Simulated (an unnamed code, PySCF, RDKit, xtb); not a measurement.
# CH5Cl2GaO: which of the isomers drawn lies lowest?, part 2 of 2

Which of a sample of isomers of CH5Cl2GaO is the most stable in the gas at 298.15 K, and what are its properties? The sample is small against all isomers, and the most stable one of this formula need not be in it. One structure proposed beforehand is put among the starts (marked given), to see whether the search confirms or beats it.

xtb, the unnamed code and PySCF; isolated molecules.

## (12) c730a at CCSD(T)/def2-SVP

Contents of input.yaml:

```yaml
crystal:
  periodic: [false, false, false]
  atoms:
    - {symbol: C, position_ang: [0.046964, -0.796467, -1.650524]}
    - {symbol: Cl, position_ang: [1.462623, 2.685431, 0.287858]}
    - {symbol: Cl, position_ang: [0.562246, -0.531323, 1.708618]}
    - {symbol: Ga, position_ang: [1.939963, 0.552213, 0.422667]}
    - {symbol: O, position_ang: [0.966766, 0.262515, -1.389733]}
    - {symbol: H, position_ang: [-0.337085, -0.702180, -2.675958]}
    - {symbol: H, position_ang: [0.603349, -1.737242, -1.561216]}
    - {symbol: H, position_ang: [-0.775436, -0.797556, -0.920758]}
    - {symbol: H, position_ang: [0.558622, 1.132971, -1.530234]}
    - {symbol: H, position_ang: [3.396332, 0.053753, 0.237543]}
basis:
  gaussian: {orbitals: def2-SVP}
correlation: {method: ccsd_t, frozen_orbitals: {C: 1, O: 1, H: 0, Cl: 5, Ga: 9}}
```

Launch:

```bash
$ dft run input.yaml --threads 2 --pin off --max-ram 5220MiB --events-out events.jsonl --progress --plain --runs-dir runs
```

The log of the run (excerpt; [...] marks lines left out):

```text
Warning: RAYON_NUM_THREADS=2 ignored (pool sized by the plan → 2); use --threads N
Functional definition: HF
  name "HF"
[...]
1174 factors; integrals over basis functions are off by at most 1.5e-3 eV
[...]
mean field -80474.96048274 eV, -2957.4002498532 hartree, gradient 2.3e-6 eV, S^2 0.000000; 0 other end points of the search recorded, 0 dependent functions left out
21 core orbitals not correlated: weight in the atoms' cores, before any rotation towards them, 1.000 or more for the frozen orbitals, at most 0.000 for the correlated occupied ones
reference -80474.96048274 eV, -2957.4002498532 hartree; 21, 21 occupied and 79, 79 virtual orbitals, 1174 factors
second order -22.17853314 eV of doubles, -0.00000000 eV of singles
cycle   1  -22.60994992 eV  change   -4.3e-1 eV  update   1.0e-1
[...]
cycle   8  -23.29019159 eV  change   -4.2e-6 eV  update   2.5e-5
perturbative correction -0.56958990 eV, -0.0209320426 hartree
Total energy: -80498.82026422 eV, -2958.2770806499 hartree
```

It took 20 s on 2 threads of Arm Neoverse V1, shared host; peak memory 0.62 GiB.

## (13) Free energies and the winner

Energies in kcal/mol from c236ar; G adds the thermal terms to the CCSD(T)/def2-SVP + MP2/def2-TZVPP - MP2/def2-SVP energy. The columns left of the relaxed level are at the tight-binding geometries, except for labels with r, relaxed at the screening level.

| label | SMILES | spin | r2SCAN-D4/def2-SVP | PBE0-D4/def2-SVP | HF/def2-SVP | MP2/def2-SVP | CCSD(T)/def2-SVP + MP2/def2-TZVPP - MP2/def2-SVP | G | share at equilibrium | T1 |
| --- | --- | --- | --- | --- | --- | --- | --- | --- | --- | --- |
| c236ar | [CH3][Ga-]([OH2+])([Cl])[Cl] | singlet | 0.0 | 0.0 | 0.0 | 0.0 | 0.0 | 0.0 | 100.0 % | 0.010 |
| c730a | C[OH+][GaH-]([Cl])[Cl] | singlet | 24.7 | 18.5 | 14.3 | 20.0 | 20.9 | 22.0 | < 0.1 % | 0.010 |

Lowest found: c236ar, `[CH3][Ga-]([OH2+])([Cl])[Cl]`, a singlet. Bond lengths: C1–Ga4 1.943 Å, Cl2–Ga4 2.191 Å, Cl3–Ga4 2.191 Å, Ga4–O5 2.113 Å, C1–H6 1.099 Å, C1–H7 1.099 Å, C1–H8 1.100 Å, O5–H9 0.972 Å, O5–H10 0.972 Å. Some angles: C1–Ga4–Cl2 121.6°, C1–Ga4–Cl3 121.6°, C1–Ga4–O5 109.5°, Cl2–Ga4–Cl3 111.6°, Cl2–Ga4–O5 90.8°, Cl3–Ga4–O5 90.9°, Ga4–C1–H6 110.3°, Ga4–C1–H7 110.3°, Ga4–C1–H8 109.7°, Ga4–O5–H9 102.1°.

```xyz
10

C    -1.5720   -0.5284    0.2919
Cl    1.0704   -0.7792   -2.1569
Cl    0.2896    2.4208   -0.6451
Ga   -0.0045    0.2518   -0.5501
O     1.6605    0.0505    0.7355
H    -1.7929   -0.0134    1.2376
H    -1.4069   -1.5973    0.4886
H    -2.4408   -0.4251   -0.3743
H     2.3063   -0.3987    0.1650
H     1.9732    0.9675    0.8107
```

## (14) Density, orbitals and dipole (PBE0/def2-SVPD)

Contents of input.yaml:

```yaml
crystal:
  periodic: [false, false, false]
  atoms:
    - {symbol: C, position_ang: [-1.571951, -0.528402, 0.291943]}
    - {symbol: Cl, position_ang: [1.070410, -0.779210, -2.156880]}
    - {symbol: Cl, position_ang: [0.289646, 2.420847, -0.645103]}
    - {symbol: Ga, position_ang: [-0.004531, 0.251838, -0.550084]}
    - {symbol: O, position_ang: [1.660536, 0.050515, 0.735536]}
    - {symbol: H, position_ang: [-1.792907, -0.013359, 1.237643]}
    - {symbol: H, position_ang: [-1.406860, -1.597285, 0.488587]}
    - {symbol: H, position_ang: [-2.440810, -0.425080, -0.374312]}
    - {symbol: H, position_ang: [2.306328, -0.398703, 0.164973]}
    - {symbol: H, position_ang: [1.973241, 0.967540, 0.810696]}
basis:
  gaussian:
    orbitals: def2-SVPD
hamiltonian:
  xc: pbe0
output: {forces: true, orbitals: {seedname: orbitals}}
```

Launch:

```bash
$ dft run input.yaml --threads 2 --pin off --max-ram 5220MiB --events-out events.jsonl --progress --plain --runs-dir runs
```

The log of the run (excerpt; [...] marks lines left out):

```text
Warning: RAYON_NUM_THREADS=2 ignored (pool sized by the plan → 2); use --threads N
Functional definition: PBE0
  name "PBE0"
[...]
1669 factors; integrals over basis functions are off by at most 1.2e-3 eV
[...]
mean field -80558.30938403 eV, -2960.4632654799 hartree, gradient 2.6e-5 eV, S^2 0.000000; 0 other end points of the search recorded, 0 dependent functions left out
[...]
Atom 5 at    -1.792907    -0.013359     1.237643 Å, force     0.003913    -0.012922    -0.025074 eV/Å
Atom 6 at    -1.406860    -1.597285     0.488587 Å, force    -0.005850     0.027172    -0.006072 eV/Å
Atom 7 at    -2.440810    -0.425080    -0.374312 Å, force     0.015758    -0.010098     0.029475 eV/Å
Atom 8 at     2.306328    -0.398703     0.164973 Å, force    -0.043216    -0.024292     0.089576 eV/Å
Atom 9 at     1.973241     0.967540     0.810696 Å, force    -0.032439    -0.068647     0.068446 eV/Å
Dipole moment:     0.221780    -0.220790     0.581910 e Å
```

Wall time 8.1 s (2 threads of Arm Neoverse V1, shared host); peak memory 0.57 GiB.

## (15) Electronic excitations (TD-CAM-B3LYP/def2-SVPD)

An in-house driver calls PySCF's response routines at TD-CAM-B3LYP/def2-SVPD; it has no typed input.

The log of the run:

```text
coarse grid: 42768 points
cycle   1  E = -2961.1303076124  dE = -3.125e-01  |g| = 7.692e-01  |ddm| = 3.780e+00
cycle   2  E = -2961.1219850425  dE =  8.323e-03  |g| = 8.806e-01  |ddm| = 2.254e+00
cycle   3  E = -2961.2394772703  dE = -1.175e-01  |g| = 6.245e-02  |ddm| = 1.121e+00
cycle   4  E = -2961.2401804860  dE = -7.032e-04  |g| = 2.171e-02  |ddm| = 1.169e-01
cycle   5  E = -2961.2402884252  dE = -1.079e-04  |g| = 7.779e-03  |ddm| = 3.333e-02
cycle   6  E = -2961.2402991369  dE = -1.071e-05  |g| = 2.685e-03  |ddm| = 1.285e-02
cycle   7  E = -2961.2403003468  dE = -1.210e-06  |g| = 3.652e-04  |ddm| = 2.804e-03
final grid: 86064 points
cycle   8  E = -2961.2402678267  dE = -5.876e-08  |g| = 2.655e-04  |ddm| = 2.561e-03
cycle   9  E = -2961.2402678332  dE = -6.458e-09  |g| = 2.461e-04  |ddm| = 8.553e-04
cycle  10  E = -2961.2402678488  dE = -1.567e-08  |g| = 3.831e-05  |ddm| = 3.955e-04
cycle  11  E = -2961.2402678491  dE = -2.210e-10  |g| = 9.892e-06  |ddm| = 4.197e-05
converged SCF energy = -2961.2402678491

Static polarisability (au): isotropic 75.645, principal 66.170 80.113 80.651

Singlet excitations
state   eV       nm        f      main configurations
  1   7.0721    175.3   0.05067   H-1->L 0.83
  2   7.0912    174.8   0.20729   H->L 0.88
  3   7.3150    169.5   0.00056   H-2->L 0.80
  4   7.5158    165.0   0.05749   H->L+1 0.44, H-3->L 0.36
  5   7.6116    162.9   0.13119   H-3->L 0.44, H->L+1 0.34
  6   7.6546    162.0   0.00567   H-1->L+1 0.75, H-1->L 0.08
  7   8.0364    154.3   0.00023   H-2->L+1 0.63, H-2->L 0.09
  8   8.0388    154.2   0.02962   H-4->L 0.65, H-1->L+3 0.11

Triplet excitations (Tamm-Dancoff, eV): 6.5297 6.7725 7.0558
```

The roots found:

```csv
excited state,energy (eV),strength
1,7.072,0.0507
2,7.091,0.2073
3,7.315,0.0006
4,7.516,0.0575
5,7.612,0.1312
6,7.655,0.0057
7,8.036,0.0002
8,8.039,0.0296
```

## (16) NMR shieldings (GIAO PBE0/pcSseg-1)

An in-house driver calls PySCF's response routines at GIAO PBE0/pcSseg-1; it has no typed input.

The log of the run:

```text
coarse grid: 42768 points
cycle   1  E = -2960.6421442399  dE = -3.103e-01  |g| = 1.176e+00  |ddm| = 2.877e+00
cycle   2  E = -2960.5300195152  dE =  1.121e-01  |g| = 1.471e+00  |ddm| = 1.536e+00
cycle   3  E = -2960.8037066120  dE = -2.737e-01  |g| = 9.303e-02  |ddm| = 9.515e-01
cycle   4  E = -2960.8049467103  dE = -1.240e-03  |g| = 4.295e-02  |ddm| = 9.958e-02
cycle   5  E = -2960.8052933908  dE = -3.467e-04  |g| = 9.729e-03  |ddm| = 3.431e-02
cycle   6  E = -2960.8053099047  dE = -1.651e-05  |g| = 2.667e-03  |ddm| = 9.460e-03
cycle   7  E = -2960.8053109038  dE = -9.991e-07  |g| = 4.214e-04  |ddm| = 1.751e-03
final grid: 86064 points
cycle   8  E = -2960.8052936918  dE = -8.836e-09  |g| = 5.286e-04  |ddm| = 1.005e-03
cycle   9  E = -2960.8052936479  dE =  4.391e-08  |g| = 6.657e-04  |ddm| = 9.902e-04
cycle  10  E = -2960.8052937619  dE = -1.139e-07  |g| = 3.562e-05  |ddm| = 5.592e-04
cycle  11  E = -2960.8052937621  dE = -2.028e-10  |g| = 4.104e-06  |ddm| = 2.737e-05
converged SCF energy = -2960.8052937621

GIAO shielding tensors (ppm)
atom      isotropic    diamagn.    paramagn.     s11        s22        s33       span
  0 C      188.358     254.936     -66.578    181.976    185.562    197.536     15.560
  1 Cl     915.972    1149.656    -233.684    786.398    920.561   1040.956    254.558
  2 Cl     915.995    1149.663    -233.667    786.451    920.572   1040.963    254.512
  3 Ga    1411.345    2639.042   -1227.696   1170.692   1364.571   1698.773    528.080
  4 O      255.787     387.993    -132.206    194.617    281.216    291.529     96.911
  5 H       30.994      30.124       0.870     25.484     28.296     39.202     13.718
  6 H       30.994      30.106       0.888     25.483     28.297     39.202     13.719
  7 H       30.903      28.723       2.180     25.786     27.844     39.078     13.292
  8 H       28.133      29.513      -1.380     19.708     26.426     38.266     18.557
  9 H       28.133      29.515      -1.382     19.710     26.423     38.267     18.557
```

Isotropic shieldings, averaged over atoms that the bond graph makes equivalent (absolute, not shifts):

```
     atoms  shielding (ppm)
        C1            188.4
  Cl2, Cl3            916.0
       Ga4           1411.3
        O5            255.8
H6, H7, H8            30.96
   H9, H10            28.13
```

## (17) The cation at the same geometry (PBE0/def2-SVPD)

Changes to input.yaml since step 14:

```diff
@@ -1 +1,4 @@
+basis:
+  gaussian:
+    orbitals: def2-SVPD
 crystal:
@@ -13,7 +16,7 @@
     - {symbol: H, position_ang: [1.973241, 0.967540, 0.810696]}
-basis:
-  gaussian:
-    orbitals: def2-SVPD
+total_charge: 1
+magnetization:
+  spin_polarized: true
+  initial_magnetization: 1
 hamiltonian:
-  xc: pbe0
-output: {forces: true, orbitals: {seedname: orbitals}}
+  xc: {name: PBE0}
```

Launch:

```bash
$ dft run input.yaml --threads 2 --pin off --max-ram 5220MiB --events-out events.jsonl --progress --plain --runs-dir runs
```

The log of the run (excerpt; [...] marks lines left out):

```text
Warning: RAYON_NUM_THREADS=2 ignored (pool sized by the plan → 2); use --threads N
Functional definition: PBE0
  name "PBE0"
[...]
1669 factors; integrals over basis functions are off by at most 1.2e-3 eV
[...]
mean field -80547.88207593 eV, -2960.0800689751 hartree, gradient 1.7e-5 eV, S^2 0.758910; 6 other end points of the search recorded, 0 dependent functions left out
reference -80547.88212093 eV, -2960.0800706288 hartree; 42, 41 occupied and 133, 134 virtual orbitals, 1669 factors
Total energy: -80547.88212093 eV, -2960.0800706288 hartree
```

It took 36 s on 2 threads of Arm Neoverse V1, shared host; peak memory 0.81 GiB.

Difference from the parent: 10.43 eV.

## (18) The anion at the same geometry (PBE0/def2-SVPD)

Contents of input.yaml:

```yaml
crystal:
  periodic: [false, false, false]
  atoms:
    - symbol: C
      position_ang: [-1.571951, -0.528402, 0.291943]
    - symbol: Cl
      position_ang: [1.070410, -0.779210, -2.156880]
    - symbol: Cl
      position_ang: [0.289646, 2.420847, -0.645103]
    - symbol: Ga
      position_ang: [-0.004531, 0.251838, -0.550084]
    - symbol: O
      position_ang: [1.660536, 0.050515, 0.735536]
    - symbol: H
      position_ang: [-1.792907, -0.013359, 1.237643]
    - symbol: H
      position_ang: [-1.406860, -1.597285, 0.488587]
    - symbol: H
      position_ang: [-2.440810, -0.425080, -0.374312]
    - symbol: H
      position_ang: [2.306328, -0.398703, 0.164973]
    - symbol: H
      position_ang: [1.973241, 0.967540, 0.810696]
basis:
  gaussian:
    orbitals: def2-SVPD
total_charge: -1
magnetization:
  spin_polarized: true
  initial_magnetization: 1
hamiltonian:
  xc: pbe0
scf:
  lower_state_search: off
```

Launch:

```bash
$ dft run input.yaml --threads 2 --pin off --max-ram 5220MiB --events-out events.jsonl --progress --plain --runs-dir runs
```

The log of the run (excerpt; [...] marks lines left out):

```text
Warning: RAYON_NUM_THREADS=2 ignored (pool sized by the plan → 2); use --threads N
Functional definition: PBE0
  name "PBE0"
[...]
1669 factors; integrals over basis functions are off by at most 1.2e-3 eV
[...]
mean field -80557.91175501 eV, -2960.4486528829 hartree, gradient 5.9e-6 eV, S^2 0.750533; 0 other end points of the search recorded, 0 dependent functions left out
reference -80557.91179310 eV, -2960.4486542826 hartree; 43, 42 occupied and 132, 133 virtual orbitals, 1669 factors
Total energy: -80557.91179310 eV, -2960.4486542826 hartree
Checks for a lower state left out: stability, starts, cluster_reference, orbital_swaps, neighbouring_geometries, increment
```

It took 9.3 s on 2 threads of Arm Neoverse V1, shared host; peak memory 0.64 GiB.

Parent less the species with the added electron: -0.40 eV. The extra electron isn't bound at this geometry, so the number measures the basis, not the molecule.

## (19) The triplet at the same geometry (PBE0/def2-SVPD)

Changes to input.yaml since step 18:

```diff
@@ -26,9 +26,6 @@
     orbitals: def2-SVPD
-total_charge: -1
 magnetization:
   spin_polarized: true
-  initial_magnetization: 1
+  initial_magnetization: 2
 hamiltonian:
   xc: pbe0
-scf:
-  lower_state_search: off
```

Launch:

```bash
$ dft run input.yaml --threads 2 --pin off --max-ram 5220MiB --events-out events.jsonl --progress --plain --runs-dir runs
```

The log of the run (excerpt; [...] marks lines left out):

```text
Warning: RAYON_NUM_THREADS=2 ignored (pool sized by the plan → 2); use --threads N
Functional definition: PBE0
  name "PBE0"
[...]
1669 factors; integrals over basis functions are off by at most 1.2e-3 eV
[...]
mean field -80551.86770706 eV, -2960.2265382176 hartree, gradient 1.0e-5 eV, S^2 2.007286; 7 other end points of the search recorded, 0 dependent functions left out
reference -80551.86775418 eV, -2960.2265399492 hartree; 43, 41 occupied and 132, 134 virtual orbitals, 1669 factors
Total energy: -80551.86775418 eV, -2960.2265399492 hartree
```

Wall time 32 s (2 threads of Arm Neoverse V1, shared host); peak memory 0.76 GiB.

It lies 6.44 eV above the singlet.

## (20) Outcome

The summary covers parts 1 to 2.

```
                                           quantity                                                                             value
                             lowest structure found                                             [CH3][Ga-]([OH2+])([Cl])[Cl], singlet
                                      next finalist                        C[OH+][GaH-]([Cl])[Cl], singlet, 22.0 kcal/mol higher in G
          share at equilibrium, among the finalists                                                                           100.0 %
                                             funnel  9 starts, 8 minima at GFN2-xTB, 8 screening runs, 2 rescued, 3 relaxed, 2 ranked
                     dipole moment (PBE0/def2-SVPD)                                                                            3.17 D
                       HOMO energy (PBE0/def2-SVPD)                                                                          -8.52 eV
                       LUMO energy (PBE0/def2-SVPD)                                                                          -0.75 eV
                     HOMO–LUMO gap (PBE0/def2-SVPD)                                                                           7.77 eV
         lowest excitation (TD-CAM-B3LYP/def2-SVPD)                                                               7.07 eV (f = 0.051)
lowest triplet excitation, same level, Tamm-Dancoff                                                                           6.53 eV
                         vertical ionisation energy                                                                          10.43 eV
                         vertical electron affinity                                -0.40 eV (unbound: the value depends on the basis)
                      vertical triplet less singlet                                                                          +6.44 eV
```

**Reading.** The search ends on `[CH3][Ga-]([OH2+])([Cl])[Cl]`. The margin of 22.0 kcal/mol over the next finalist is beyond the usual error of the last level; it says nothing of structures that weren't ranked. r2SCAN-D4/def2-SVP, PBE0-D4/def2-SVP, HF/def2-SVP and MP2/def2-SVP already put its bonding pattern lowest among the structures in one piece. The structure proposed beforehand is the winner. Lowest found is not proven lowest: the search is finite, and each finalist counts with one conformer. Only 5 drawn patterns were tried, so whole families of isomers are missing, and the result ranks this sample alone. The lowest isomer need not be the one that is made and kept in a bottle, which depends on barriers.
